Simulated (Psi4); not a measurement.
**A workflow on C2H4ClSi (SMILES C=C[SiH]Cl)**

Wanted: a series of 8 runs (UB3LYP-D3(BJ)/def2-TZVP) of C2H4ClSi. 

The results are computed with Psi4 1.11.

## (1) The system as given

C2H4ClSi: 8 atoms, total charge 0, spin state doublet. SMILES: `C=C[SiH]Cl`. The shape is that of a PBE0-D4/def2-TZVP optimisation.

Bond lengths: C1–C2 1.335 Å, C2–Si3 1.841 Å, Si3–Cl4 2.059 Å, C1–H5 1.087 Å, C1–H6 1.086 Å, C2–H7 1.088 Å, Si3–H8 1.489 Å. Angles: C1–C2–Si3 122.0°, C2–Si3–Cl4 111.3°, C1–C2–H7 119.1°, Si3–C2–H7 118.7°, C2–C1–H5 121.9°, C2–C1–H6 122.0°, C2–Si3–H8 111.0°, Cl4–Si3–H8 109.0°, H5–C1–H6 116.1°.

## (2) The energy at UB3LYP-D3(BJ)/def2-TZVP (density fitting) (run 1)

Input file c2h4clsi.inp:

```
memory 1600 MB

molecule mol {
  0 2
  C      0.647000     1.027000    -0.659700
  C      0.628500    -0.066700     0.105400
  Si    -0.903600    -0.642600     0.947100
  Cl    -1.031600    -2.697900     0.941300
  H     -0.256900     1.588200    -0.880600
  H      1.563900     1.404900    -1.102500
  H      1.561300    -0.591000     0.301600
  H     -2.116300    -0.079100     0.291500
  symmetry c1
}

set basis def2-TZVP
set reference uks

result = energy('b3lyp-d3bj')
print_variables()
```

Launch:

```console
psi4 -i c2h4clsi.inp -o c2h4clsi.out -n 1
```

c2h4clsi.out:

```text
[...]
  Running in c1 symmetry.
[...]
  Nuclear repulsion =  182.848461531702696
[...]
  Multiplicity = 2
[...]
  Nalpha       = 24
  Nbeta        = 23
[...]
    Number of basis functions: 160
[...]
   @DF-UKS iter   1:  -827.75501103291390    1.05279e-01   6.60453e-03 DIIS/ADIIS
[...]
   @DF-UKS iter  12:  -828.39520853459248   -1.47151e-07   7.51614e-07 DIIS
[...]
   @S^2 Observed:                7.552963009E-01
[...]
  @DF-UKS Final Energy:  -828.39520853459248
   => Energetics <=
    Nuclear Repulsion Energy =            182.8484615317026964
    One-Electron Energy =               -1505.3587661543278955
    Two-Electron Energy =                 543.7575277168821231
    DFT Exchange-Correlation Energy =     -49.6294239582021319
    Empirical Dispersion Energy =          -0.0130076706473254
    VV10 Nonlocal Energy =                  0.0000000000000000
    Total Energy =                       -828.3952085345924843
[...]
 Multipole Moments:
 ------------------------------------------------------------------------------------
     Multipole            Electronic (a.u.)      Nuclear  (a.u.)        Total (a.u.)
 ------------------------------------------------------------------------------------
 L = 1.  Multiply by 2.5417464519 to convert [e a0] to [Debye]
 Dipole X            :         -2.7458111            3.0515260            0.3057149
 Dipole Y            :         -7.0976835            7.7245170            0.6268335
 Dipole Z            :          3.5476747           -3.7566111           -0.2089364
 Magnitude           :                                                    0.7280359
[...]
```

It took 15 s on 1 thread of Intel Xeon 6975P-C (Granite Rapids), shared host; peak memory 0.94 GiB.

## (3) The distorted shape: the energy at UB3LYP-D3(BJ)/def2-TZVP (density fitting) (run 2)

Input file calc.py:

```python
import psi4

psi4.set_memory('1600 MB')
psi4.set_num_threads(1)
psi4.set_output_file('run.log', False)

geom = psi4.geometry("""
0 2
C      0.87890784     2.10047594    -1.43248421
C      0.84394791     0.03368248     0.01334525
Si    -2.05130149    -1.05461080     1.60392772
Cl    -2.29318643    -4.93856490     1.59296731
H     -0.82921560     3.16099024    -1.84992471
H      2.61159772     2.81460344    -2.26925494
H      2.60668444    -0.95710093     0.38410951
H     -3.99922740    -0.14947734     0.55085517
units au
symmetry c1
""")

psi4.set_options({
    'basis': 'def2-TZVP',
    'reference': 'uks',
})

psi4.set_options({'reference': 'uhf', 'stability_analysis': 'follow', 'max_attempts': 5})
psi4.energy('scf')
psi4.set_options({'reference': 'uks', 'stability_analysis': 'none', 'guess': 'read', 'guess_mix': False})

e, wfn = psi4.energy('B3LYP-D3BJ', return_wfn=True)
print(f'B3LYP-D3BJ energy: {e:.10f} Eh')
for k, v in sorted(psi4.core.scalar_variables().items()):
    print(f'{k:45s} {v:18.10f}')
```

Launch:

```console
python calc.py
```

run.log:

```text
[...]
  Running in c1 symmetry.
[...]
  Nuclear repulsion =  184.028589757882060
[...]
  Multiplicity = 2
[...]
  Nalpha       = 24
  Nbeta        = 23
[...]
    Number of basis functions: 160
[...]
   @DF-UHF iter   1:  -826.33124072188468   -4.64673e-01   3.14850e-03 DIIS/ADIIS
[...]
   @DF-UKS iter   9:  -828.37352302616830   -8.07112e-08   6.43332e-07 DIIS
[...]
   @S^2 Observed:                7.555880207E-01
[...]
  @DF-UKS Final Energy:  -828.37352302616830
   => Energetics <=
    Nuclear Repulsion Energy =            184.0285897578820595
    One-Electron Energy =               -1507.7432112378530746
    Two-Electron Energy =                 545.0337523631883414
    DFT Exchange-Correlation Energy =     -49.6795754312661302
    Empirical Dispersion Energy =          -0.0130784781196348
    VV10 Nonlocal Energy =                  0.0000000000000000
    Total Energy =                       -828.3735230261683000
[...]
 Multipole Moments:
 ------------------------------------------------------------------------------------
     Multipole            Electronic (a.u.)      Nuclear  (a.u.)        Total (a.u.)
 ------------------------------------------------------------------------------------
 L = 1.  Multiply by 2.5417464519 to convert [e a0] to [Debye]
 Dipole X            :         -3.0087001            3.2162980            0.2075979
 Dipole Y            :         -6.9860678            7.6479527            0.6618849
 Dipole Z            :          3.4473683           -3.6675337           -0.2201654
 Magnitude           :                                                    0.7277783
[...]
```

On the terminal:

```text
B3LYP-D3BJ energy: -828.3735230262 Eh
B3LYP-D3(BJ) DISPERSION CORRECTION ENERGY          -0.0130784781
CURRENT ENERGY                                   -828.3735230262
CURRENT REFERENCE ENERGY                         -828.3735230262
DD SOLVATION ENERGY                                 0.0000000000
DFT FUNCTIONAL TOTAL ENERGY                      -828.3604445480
DFT TOTAL ENERGY                                 -828.3735230262
DFT VV10 ENERGY                                     0.0000000000
DFT XC ENERGY                                     -49.6795754313
DISPERSION CORRECTION ENERGY                       -0.0130784781
GRID ELECTRONS ALPHA                               24.0000189653
GRID ELECTRONS BETA                                23.0000113140
GRID ELECTRONS TOTAL                               47.0000302792
NUCLEAR REPULSION ENERGY                          184.0285897579
ONE-ELECTRON ENERGY                             -1507.7432112379
PCM POLARIZATION ENERGY                             0.0000000000
PE ENERGY                                           0.0000000000
SCF ITERATION ENERGY                             -828.3735230262
SCF ITERATIONS                                      9.0000000000
SCF TOTAL ENERGY                                 -828.3735230262
TWO-ELECTRON ENERGY                               545.0337523632
XC GRID RADIAL POINTS                              75.0000000000
XC GRID SPHERICAL POINTS                          302.0000000000
XC GRID TOTAL POINTS                           172385.0000000000
```

Wall time 16 s (1 thread of Intel Xeon 6975P-C (Granite Rapids), shared host); peak memory 0.94 GiB.

Runs 3 to 6 aren't shown in full; the table further down has their settings and results.

## (4) The distorted shape: the energy at UB3LYP-D3(BJ)/def2-TZVP (density fitting) (run 7)

Input file c2h4clsi.xyz:

```xyz
8
C2H4ClSi
C      2.102209     0.350814     0.127003
C      2.083709    -0.742886     0.892103
Si     0.551609    -1.318786     1.733803
Cl     0.423609    -3.374086     1.728003
H      1.198309     0.912014    -0.093897
H      3.019109     0.728714    -0.315797
H      3.016509    -1.267186     1.088303
H     -2.116300    -0.079100     0.291500
```

Input file job.py:

```python
import psi4

psi4.set_memory('1600 MB')
psi4.set_num_threads(1)
psi4.core.set_output_file('psi4.out', False)

with open('c2h4clsi.xyz') as f:
    atoms = ''.join(f.readlines()[2:])
mol = psi4.geometry('0 2\n' + atoms + 'symmetry c1')

psi4.set_options({
    'basis': 'def2-TZVP',
    'reference': 'uks',
})

psi4.set_options({'reference': 'uhf', 'stability_analysis': 'follow', 'max_attempts': 5})
psi4.energy('scf')
psi4.set_options({'reference': 'uks', 'stability_analysis': 'none', 'guess': 'read', 'guess_mix': False})

energy_value, wavefunction = psi4.energy('b3lyp-d3bj2b', return_wfn=True)
print('E =', round(energy_value, 9))
```

Launch:

```console
python job.py
```

psi4.out:

```text
[...]
  Running in c1 symmetry.
[...]
  Nuclear repulsion =  178.295261345308688
[...]
  Multiplicity = 2
[...]
  Nalpha       = 24
  Nbeta        = 23
[...]
    Number of basis functions: 160
[...]
   @DF-UHF iter   1:  -826.17280646144718   -6.62817e-01   3.16692e-03 ADIIS/DIIS
[...]
   @DF-UKS iter  11:  -828.29190584807384   -4.69897e-07   9.47851e-07 DIIS
[...]
   @S^2 Observed:                7.931784785E-01
[...]
  @DF-UKS Final Energy:  -828.29190584807384
   => Energetics <=
    Nuclear Repulsion Energy =            178.2952613453086599
    One-Electron Energy =               -1496.0831867656913801
    Two-Electron Energy =                 539.0618727523875577
    DFT Exchange-Correlation Energy =     -49.5532451759231094
    Empirical Dispersion Energy =          -0.0126080041556641
    VV10 Nonlocal Energy =                  0.0000000000000000
    Total Energy =                       -828.2919058480738386
[...]
 Multipole Moments:
 ------------------------------------------------------------------------------------
     Multipole            Electronic (a.u.)      Nuclear  (a.u.)        Total (a.u.)
 ------------------------------------------------------------------------------------
 L = 1.  Multiply by 2.5417464519 to convert [e a0] to [Debye]
 Dipole X            :         -0.9831713            1.7333561            0.7501848
 Dipole Y            :         -7.8724856            8.3370256            0.4645400
 Dipole Z            :          4.1972611           -4.4692292           -0.2719681
 Magnitude           :                                                    0.9233316
[...]
```

On the terminal:

```text
E = -828.291905848
```

Wall time 17 s (1 thread of Intel Xeon 6975P-C (Granite Rapids), shared host); peak memory 0.91 GiB.

## (5) The distorted shape: a single-point energy at UB3LYP-D3(BJ)/def2-TZVP (density fitting) (run 8)

Input file calc.in:

```
memory 1600 MB

molecule mol {
  0 2
  C      3.072424    -0.100011     0.651513
  C      3.053924    -1.193711     1.416613
  Si     1.521824    -1.769611     2.258313
  Cl     1.393824    -3.824911     2.252513
  H      2.168524     0.461189     0.430613
  H      3.989324     0.277889     0.208713
  H      3.986724    -1.718011     1.612813
  H     -2.116300    -0.079100     0.291500
  units angstrom
  symmetry c1
}

set basis def2-TZVP
set reference uks

set reference uhf
set stability_analysis follow
set max_attempts 5
energy('scf')
set reference uks
set stability_analysis none
set guess read
set guess_mix false

E, wfn = energy('b3lyp-d3(bj)', return_wfn=True)
```

Launch:

```console
psi4 -i calc.in -o calc.out -n 1
```

calc.out:

```text
[...]
  Running in c1 symmetry.
[...]
  Nuclear repulsion =  176.933938291453103
[...]
  Multiplicity = 2
[...]
  Nalpha       = 24
  Nbeta        = 23
[...]
    Number of basis functions: 160
[...]
   @DF-UHF iter   1:  -826.23424454503834   -7.36581e-01   3.10421e-03 DIIS/ADIIS
[...]
   @DF-UKS iter  12:  -828.28902130310598   -1.38569e-07   3.47134e-07 DIIS
[...]
   @S^2 Observed:                7.504342743E-01
[...]
  @DF-UKS Final Energy:  -828.28902130310598
   => Energetics <=
    Nuclear Repulsion Energy =            176.9339382914531029
    One-Electron Energy =               -1493.5103806803047064
    Two-Electron Energy =                 537.8575391436114614
    DFT Exchange-Correlation Energy =     -49.5582901443558796
    Empirical Dispersion Energy =          -0.0118279135100373
    VV10 Nonlocal Energy =                  0.0000000000000000
    Total Energy =                       -828.2890213031059830
[...]
 Multipole Moments:
 ------------------------------------------------------------------------------------
     Multipole            Electronic (a.u.)      Nuclear  (a.u.)        Total (a.u.)
 ------------------------------------------------------------------------------------
 L = 1.  Multiply by 2.5417464519 to convert [e a0] to [Debye]
 Dipole X            :         -0.2428483            0.8545076            0.6116594
 Dipole Y            :         -8.2254253            8.7453958            0.5199705
 Dipole Z            :          4.5970899           -4.9443453           -0.3472554
 Magnitude           :                                                    0.8746901
[...]
```

Wall time 20 s (1 thread of Intel Xeon 6975P-C (Granite Rapids), shared host); peak memory 0.89 GiB.

## (6) All runs side by side

```tsv
run	start	partner	energy (Eh)	dipole moment (D)	HOMO energy (eV)	LUMO energy (eV)	wall time
1	–	base	-828.395209	1.85	-5.72	-2.90	15 s
2	stable UHF solution	Si3–H8 1.27 Å	-828.373523	1.85	-5.67	-2.82	16 s
3	stable UHF solution	Si3–H8 1.71 Å	-828.383793	1.90	-5.79	-3.02	16 s
4	stable UHF solution	Si3–H8 1.94 Å	-828.362323	2.05	-5.88	-3.17	17 s
5	stable UHF solution	Si3–H8 2.23 Å	-828.332266	2.38	-6.03	-3.37	16 s
6	stable UHF solution	Si3–H8 2.68 Å	-828.303607	2.59	-6.23	-3.43	17 s
7	stable UHF solution	Si3–H8 3.28 Å	-828.291906	2.35	-6.19	-3.23	17 s
8	stable UHF solution	Si3–H8 4.47 Å	-828.289021	2.22	-6.13	-2.84	20 s
```

## (7) Results

| quantity | value |
| --- | --- |
| distorted shape, run 8: total energy | -828.28902 Eh |
| distorted shape, run 8: dipole moment | 2.22 D |
| distorted shape, run 8: HOMO energy (highest over α and β) | -6.13 eV |
| distorted shape, run 8: LUMO energy (lowest over α and β) | -2.84 eV |
| distorted shape, run 8: dispersion energy | -31.05 kJ/mol |
| distorted shape, run 8: ⟨S²⟩ | 0.750 |
| energy change with the Si3–H8 bond stretched from 1.489 to 4.468 Å | 2.890 eV |
| energy change with the Si3–H8 bond stretched from 1.489 to 2.681 Å | 2.493 eV |
| energy change with the Si3–H8 bond stretched from 1.489 to 2.234 Å | 1.713 eV |
| energy change with the Si3–H8 bond stretched from 1.489 to 3.276 Å | 2.811 eV |
| energy change with the Si3–H8 bond shortened from 1.489 to 1.266 Å | 0.590 eV |
| energy change with the Si3–H8 bond stretched from 1.489 to 1.936 Å | 0.895 eV |
| energy change with the Si3–H8 bond stretched from 1.489 to 1.713 Å | 0.311 eV |

With the Si3–H8 bond stretched from 1.489 to 4.468 Å the energy rises by 2.89 eV (279 kJ/mol). The first shape isn't relaxed at this level, so the change isn't measured from a minimum. With the Si3–H8 bond stretched from 1.489 to 2.681 Å the energy rises by 2.49 eV (240 kJ/mol). With the Si3–H8 bond stretched from 1.489 to 2.234 Å the energy rises by 1.71 eV (165 kJ/mol). With the Si3–H8 bond stretched from 1.489 to 3.276 Å the energy rises by 2.81 eV (271 kJ/mol). With the Si3–H8 bond shortened from 1.489 to 1.266 Å the energy rises by 0.59 eV (56.9 kJ/mol). With the Si3–H8 bond stretched from 1.489 to 1.936 Å the energy rises by 0.89 eV (20.6 kcal/mol). The lowest energy is that of run 1; the highest lies 2.890 eV above it. All runs together took 2.2 min, the longest 20 s.
